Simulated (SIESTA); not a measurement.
The system is Cu3F.

```xyz
4
Lattice="3.5588 0.0000 0.0000 0.0000 3.5588 0.0000 0.0000 0.0000 4.5613" Properties=species:S:1:pos:R:3 pbc="T T T"
Cu    0.0000    1.7794    3.0515
Cu    1.7794    0.0000    3.0515
Cu    1.7794    1.7794    0.2791
F     0.0000    0.0000    3.9130
```

The cell was built by a generator and needn't be a form met in nature.

- Program: SIESTA 5.4.2
- Task: relaxation of cell and atoms
- Functional: BLYP
- Potentials or basis: PseudoDojo 0.4 standard (PBE files)
- Basis: SZ (energy shift 0.002 Ry)
- Grid cutoff: 800 Ry
- Energy shift: 0.002 Ry
- k mesh: 6 × 6 × 4
- Occupations: fermi-dirac, width 0.05 eV
- Spin: no spin polarisation

At the start: pressure 29.4 GPa; volume 14.44 Å³/atom.

Question: Where does the relaxation end?

Answer: Over 26 steps the energy falls by 680.5 meV/atom and the volume is 15.12 Å³/atom (+4.7 %); space group P4mm (No. 99, to 0.05 Å).

The path:
```
step  energy change (eV)  largest force (eV/Å)  pressure (GPa)  volume (Å³)
   1              0.0000                3.1252           29.40        57.77
   2             -0.8958                2.4129           19.02        59.29
   3             -2.2092                1.1137            2.31        62.98
   4             -2.2479                1.0860            1.84        63.13
   5             -2.6674                0.2181           -2.89        65.22
   6             -2.6711                0.2148           -2.36        64.79
   7             -2.7112                0.0928           -0.83        62.73
   8             -2.7114                0.1435            1.12        61.04
   9             -2.7106                0.1975           -0.03        62.01
  10             -2.6997                0.1869           -0.76        63.01
  11             -2.6818                0.2333           -0.47        64.04
  12             -2.6861                0.1999           -1.64        63.29
  13             -2.6818                0.2650           -1.90        62.15
  14             -2.7209                0.0563           -0.42        60.81
  15             -2.7216                0.0524            0.16        60.23
  16             -2.7218                0.0412           -0.02        60.37
  17             -2.7219                0.0343           -0.12        60.64
  18             -2.7205                0.0357            0.21        60.91
  19             -2.7218                0.0309           -0.24        60.71
  20             -2.7214                0.0287           -0.03        60.93
  21             -2.7220                0.0242           -0.13        60.64
  22             -2.7218                0.0271            0.03        60.31
  23             -2.7217                0.0306            0.02        60.30
  24             -2.7218                0.0320           -0.01        60.39
  25             -2.7220                0.0163            0.04        60.35
  26             -2.7221                0.0032            0.00        60.46
```

Final structure:
```
Cu F
1.0
     3.69207    0.00000    0.00000
     0.00000    3.69207    0.00000
     0.00000    0.00000    4.43547
Cu F
3 1
Direct
  0.00000 0.50000 0.56956
  0.50000 0.00000 0.56956
  0.50000 0.50000 0.14825
  0.00000 0.00000 0.96791
```

Caveat: the basis has no polarisation orbitals; short orbitals over semicore shells can move pressures by several GPa; the potentials were made for another functional, which shifts forces and pressure; the basis of atomic orbitals isn't converged, which shifts pressures, moduli and gaps; the run has no spin polarisation.

Time and hardware: the BLYP cell relaxation behind this (4 atoms in its input) took 5.6 min (wall time) on one thread of Arm Neoverse V1. Launch command: `siesta < Cu3F.fdf > Cu3F.out 2>&1`. The host was shared with other jobs, which can slow a run.
